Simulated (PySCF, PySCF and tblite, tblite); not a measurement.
**Me2PhSiCl (C₈H₁₁ClSi): conformers and averaged spectra**

Which conformers does Me2PhSiCl (C₈H₁₁ClSi) (`C[Si](C)(Cl)c1ccccc1`) populate, and what do their averaged NMR parameters look like?

Computed with tblite 0.8.0 (tight binding) and PySCF 2.14.0 (DFT, with response routines of our own); each step states its level. Atoms count from 0 throughout.

### Step 1. The molecule as given

21 atoms, charge 0, multiplicity 1; geometry from: MMFF94s geometry.

Bonds of the start (Å): C0–H10 1.09, C0–H11 1.09, C0–H12 1.11, C0–Si1 1.85, C2–H13 1.10, C2–H14 1.10, C2–H15 1.11, C4–C5 1.41, C4–C9 1.41, C5–C6 1.40, C5–H16 1.09, C6–C7 1.40, C6–H17 1.08, C7–C8 1.40, C7–H18 1.08, C8–C9 1.41, C8–H19 1.09, C9–H20 1.08, Si1–C2 1.84, Si1–C4 1.89, Si1–Cl3 2.06.

### Step 2. GFN2-xTB relaxation, conformer 1

The job: settings as JSON, then the geometry in Å.

```
{"job": {"xc": "GFN2-xTB", "basis": "xTB", "kind": "relax"}, "charge": 0, "multiplicity": 1}
C     -2.315900    -1.397300    -0.315400
Si    -1.500000     0.129600     0.344600
C     -2.168500     1.667900    -0.403300
Cl    -1.805900     0.215000     2.376100
C      0.381300    -0.005800     0.224300
C      1.131900     0.977600    -0.452800
C      2.527000     0.868800    -0.558700
C      3.191100    -0.221900     0.007000
C      2.461600    -1.211800     0.669100
C      1.063500    -1.101600     0.779300
H     -1.968500    -2.301200     0.183700
H     -2.135900    -1.508900    -1.384400
H     -3.413800    -1.342300    -0.164000
H     -1.990600     1.693600    -1.488100
H     -1.727200     2.575500     0.031700
H     -3.262000     1.740600    -0.240700
H      0.662700     1.852600    -0.894500
H      3.093700     1.629300    -1.071400
H      4.264700    -0.307500    -0.071400
H      2.974300    -2.057900     1.115200
H      0.527500    -1.877400     1.313300
```

Run with:

```console
$ OMP_NUM_THREADS=1 python ens_run.py task.json out
```

One launch serves the whole session.

The program printed:

```text
step      E/eV     max force
  0    -789.79600    1.879
  1    -789.91303    0.574
  2    -789.93487    0.288
  3    -789.94788    0.265
  4    -789.95384    0.165
  5    -789.95655    0.146
  6    -789.95888    0.120
  7    -789.96046    0.107
  8    -789.96130    0.053
  9    -789.96177    0.047
 10    -789.96210    0.042
 11    -789.96236    0.046
 12    -789.96260    0.037
 13    -789.96260    0.037
 14    -789.96272    0.035
 15    -789.96290    0.035
 16    -789.96294    0.034
 17    -789.96310    0.029
 18    -789.96321    0.032
 19    -789.96332    0.039
 20    -789.96343    0.035
 21    -789.96352    0.024
 22    -789.96360    0.025
 23    -789.96367    0.023
 24    -789.96374    0.028
 25    -789.96379    0.020
 26    -789.96382    0.010
 27    -789.96384    0.013
 28    -789.96386    0.020
 29    -789.96390    0.028
 30    -789.96395    0.033
 31    -789.96401    0.030
 32    -789.96406    0.024
 33    -789.96409    0.019
 34    -789.96412    0.016
 35    -789.96415    0.016
 36    -789.96419    0.018
 37    -789.96424    0.022
 38    -789.96429    0.018
 39    -789.96434    0.015
 40    -789.96438    0.012
 41    -789.96441    0.015
 42    -789.96443    0.016
 43    -789.96445    0.012
 44    -789.96447    0.007
 45    -789.96447    0.006
 46    -789.96448    0.008
 47    -789.96449    0.007
 48    -789.96450    0.007
 49    -789.96451    0.008
 50    -789.96453    0.012
 51    -789.96454    0.014
 52    -789.96455    0.010
 53    -789.96456    0.007
 54    -789.96457    0.010
 55    -789.96459    0.014
 56    -789.96461    0.020
 57    -789.96463    0.017
 58    -789.96465    0.008
 59    -789.96466    0.011
 60    -789.96468    0.010
 61    -789.96470    0.013
 62    -789.96472    0.011
 63    -789.96475    0.011
 64    -789.96477    0.014
 65    -789.96481    0.020
 66    -789.96486    0.021
 67    -789.96490    0.014
 68    -789.96494    0.012
 69    -789.96496    0.013
 70    -789.96499    0.016
 71    -789.96503    0.014
 72    -789.96507    0.014
 73    -789.96510    0.016
 74    -789.96515    0.028
 75    -789.96520    0.032
 76    -789.96525    0.023
 77    -789.96529    0.014
 78    -789.96533    0.015
 79    -789.96537    0.026
 80    -789.96543    0.033
 81    -789.96550    0.025
 82    -789.96555    0.013
 83    -789.96558    0.013
 84    -789.96561    0.021
 85    -789.96565    0.027
 86    -789.96571    0.025
 87    -789.96577    0.018
 88    -789.96584    0.018
 89    -789.96593    0.020
 90    -789.96600    0.025
 91    -789.96605    0.016
 92    -789.96610    0.017
 93    -789.96615    0.017
 94    -789.96624    0.019
 95    -789.96631    0.023
 96    -789.96640    0.022
 97    -789.96648    0.018
 98    -789.96657    0.024
 99    -789.96667    0.028
100    -789.96678    0.030
101    -789.96689    0.030
102    -789.96697    0.023
103    -789.96706    0.028
104    -789.96715    0.020
105    -789.96721    0.014
106    -789.96725    0.014
107    -789.96728    0.014
108    -789.96732    0.015
109    -789.96737    0.018
110    -789.96742    0.019
111    -789.96748    0.021
112    -789.96756    0.032
113    -789.96760    0.040
114    -789.96775    0.034
115    -789.96789    0.023
116    -789.96809    0.024
117    -789.96818    0.026
118    -789.96831    0.028
119    -789.96844    0.050
120    -789.96865    0.041
121    -789.96878    0.034
122    -789.96892    0.029
123    -789.96902    0.020
124    -789.96914    0.022
125    -789.96929    0.025
126    -789.96951    0.027
127    -789.96972    0.026
128    -789.96992    0.022
129    -789.97006    0.030
130    -789.97019    0.032
131    -789.97033    0.024
132    -789.97056    0.029
133    -789.97072    0.032
134    -789.97102    0.032
135    -789.97127    0.028
136    -789.97142    0.025
137    -789.97150    0.048
138    -789.97168    0.022
139    -789.97185    0.017
140    -789.97194    0.016
141    -789.97199    0.015
142    -789.97204    0.013
143    -789.97212    0.013
144    -789.97220    0.015
145    -789.97226    0.019
146    -789.97230    0.016
147    -789.97234    0.013
148    -789.97238    0.011
149    -789.97242    0.011
150    -789.97245    0.013
151    -789.97247    0.011
152    -789.97250    0.009
153    -789.97252    0.010
154    -789.97254    0.010
155    -789.97255    0.013
156    -789.97257    0.014
157    -789.97258    0.012
158    -789.97260    0.013
159    -789.97262    0.013
160    -789.97265    0.013
161    -789.97268    0.015
162    -789.97273    0.016
163    -789.97278    0.016
164    -789.97282    0.018
165    -789.97287    0.019
166    -789.97288    0.022
167    -789.97295    0.017
168    -789.97299    0.015
169    -789.97311    0.015
170    -789.97317    0.022
171    -789.97325    0.018
172    -789.97341    0.020
173    -789.97347    0.029
174    -789.97359    0.032
175    -789.97372    0.028
176    -789.97400    0.032
177    -789.97407    0.029
178    -789.97420    0.020
179    -789.97434    0.024
180    -789.97444    0.023
181    -789.97457    0.020
182    -789.97463    0.016
183    -789.97467    0.019
184    -789.97472    0.013
185    -789.97477    0.016
186    -789.97480    0.018
187    -789.97483    0.012
188    -789.97487    0.012
189    -789.97490    0.012
190    -789.97492    0.011
191    -789.97495    0.011
192    -789.97497    0.014
193    -789.97500    0.013
194    -789.97502    0.012
195    -789.97504    0.013
196    -789.97506    0.009
197    -789.97508    0.013
198    -789.97510    0.011
199    -789.97512    0.011
200    -789.97515    0.010
201    -789.97517    0.014
202    -789.97521    0.016
203    -789.97525    0.015
204    -789.97529    0.012
205    -789.97533    0.013
206    -789.97537    0.014
207    -789.97542    0.014
208    -789.97548    0.017
209    -789.97554    0.021
210    -789.97561    0.023
211    -789.97568    0.021
212    -789.97577    0.018
213    -789.97584    0.018
214    -789.97592    0.018
215    -789.97598    0.020
216    -789.97602    0.015
217    -789.97604    0.008
218    -789.97606    0.009
219    -789.97607    0.009
220    -789.97608    0.009
221    -789.97609    0.005
222    -789.97610    0.006
223    -789.97610    0.005
224    -789.97611    0.004
225    -789.97611    0.004
```

Hardware: 1 thread of Intel Xeon Platinum 8488C, shared host.

Relaxing gained 0.180 eV and moved the atoms by 0.87 Å on average (rms).

### Step 3. Shieldings, conformer 1: B97-2/pcSseg-1 in chloroform

The job: settings as JSON, then the geometry in Å.

```
{"job": {"xc": "B97-2", "basis": "pcSseg-1", "solvent": "chloroform", "kind": "nmr", "pop": true}, "charge": 0, "multiplicity": 1}
C     -2.304799    -1.175550    -0.935367
Si    -1.505535    -0.060917     0.387547
C     -2.113420     1.737175     0.219684
Cl    -2.065144    -0.752416     2.226577
C      0.384001    -0.127506     0.253266
C      1.012820     0.317349    -0.908229
C      2.388760     0.284930    -1.035420
C      3.169380    -0.194753     0.003153
C      2.563492    -0.642192     1.164352
C      1.185790    -0.608223     1.284870
H     -2.025715    -2.216224    -0.796346
H     -1.994923    -0.884017    -1.933907
H     -3.388889    -1.118154    -0.896005
H     -1.845320     2.153742    -0.746035
H     -1.678560     2.374650     0.984408
H     -3.193603     1.797893     0.316895
H      0.413406     0.694829    -1.724419
H      2.855327     0.633774    -1.945644
H      4.245090    -0.218847    -0.093331
H      3.166111    -1.018449     1.978527
H      0.722808    -0.960151     2.194954
```

The program printed:

```text
coarse grid: 18760 points
cycle   1  E = -1061.0084734027  dE =  1.267e+00  |g| = 5.504e-01  |ddm| = 4.418e+00
cycle   2  E = -1061.0048481519  dE =  3.625e-03  |g| = 5.786e-01  |ddm| = 1.081e+00
cycle   3  E = -1061.0898282675  dE = -8.498e-02  |g| = 3.176e-02  |ddm| = 5.275e-01
cycle   4  E = -1061.0900138715  dE = -1.856e-04  |g| = 1.739e-02  |ddm| = 5.791e-02
cycle   5  E = -1061.0900750399  dE = -6.117e-05  |g| = 5.238e-03  |ddm| = 2.204e-02
cycle   6  E = -1061.0900805810  dE = -5.541e-06  |g| = 2.366e-03  |ddm| = 6.575e-03
final grid: 172432 points
cycle   7  E = -1061.1253860092  dE = -7.018e-05  |g| = 6.366e-03  |ddm| = 5.808e-02
cycle   8  E = -1061.1253785773  dE =  7.432e-06  |g| = 7.297e-03  |ddm| = 1.235e-02
cycle   9  E = -1061.1253914992  dE = -1.292e-05  |g| = 2.040e-03  |ddm| = 8.670e-03
cycle  10  E = -1061.1253925817  dE = -1.082e-06  |g| = 2.886e-04  |ddm| = 2.093e-03
cycle  11  E = -1061.1253926005  dE = -1.882e-08  |g| = 7.009e-05  |ddm| = 3.561e-04
cycle  12  E = -1061.1253926014  dE = -8.745e-10  |g| = 3.622e-05  |ddm| = 1.007e-04
cycle  13  E = -1061.1253926017  dE = -3.511e-10  |g| = 6.831e-06  |ddm| = 3.800e-05
converged SCF energy = -1061.1253926017

GIAO shielding tensors (ppm)
atom      isotropic    diamagn.    paramagn.     s11        s22        s33       span
  0 C      181.276     254.364     -73.088    172.006    180.102    191.720     19.714
  1 Si     332.678     881.199    -548.521    306.712    328.011    363.313     56.601
  2 C      181.428     254.395     -72.968    172.537    179.991    191.754     19.217
  3 Cl     970.032    1150.621    -180.589    941.343    967.568   1001.185     59.842
  4 C       47.161     263.566    -216.405    -41.378     -1.616    184.477    225.855
  5 C       51.584     254.499    -202.914    -60.711     37.183    178.281    238.993
  6 C       56.037     253.908    -197.870    -53.422     43.230    178.304    231.726
  7 C       53.370     254.800    -201.430    -55.109     36.670    178.548    233.658
  8 C       55.658     253.587    -197.929    -53.699     42.598    178.074    231.773
  9 C       50.172     252.454    -202.283    -63.650     34.770    179.395    243.045
 10 H       31.273      31.168       0.104     27.303     29.183     37.332     10.029
 11 H       31.227      32.492      -1.265     26.103     29.286     38.291     12.188
 12 H       31.125      28.524       2.601     26.898     28.525     37.951     11.053
 13 H       31.206      32.415      -1.210     26.154     29.179     38.284     12.130
 14 H       31.281      31.316      -0.036     27.410     29.146     37.286      9.876
 15 H       31.143      28.526       2.617     26.807     28.638     37.984     11.177
 16 H       24.122      35.180     -11.058     19.717     22.439     30.209     10.492
 17 H       24.050      30.963      -6.913     20.332     24.608     27.208      6.876
 18 H       24.036      29.244      -5.209     20.576     24.913     26.618      6.042
 19 H       24.053      30.082      -6.029     20.320     24.515     27.324      7.004
 20 H       23.802      33.643      -9.841     18.423     21.930     31.052     12.630
```

Wall time 89 s (1 thread of Intel Xeon Platinum 8488C, shared host); peak memory 1.3 GiB.

Key values: HOMO -7.16 eV, LUMO -0.62 eV; dipole 2.52 D.

[end of part 1 of 2]
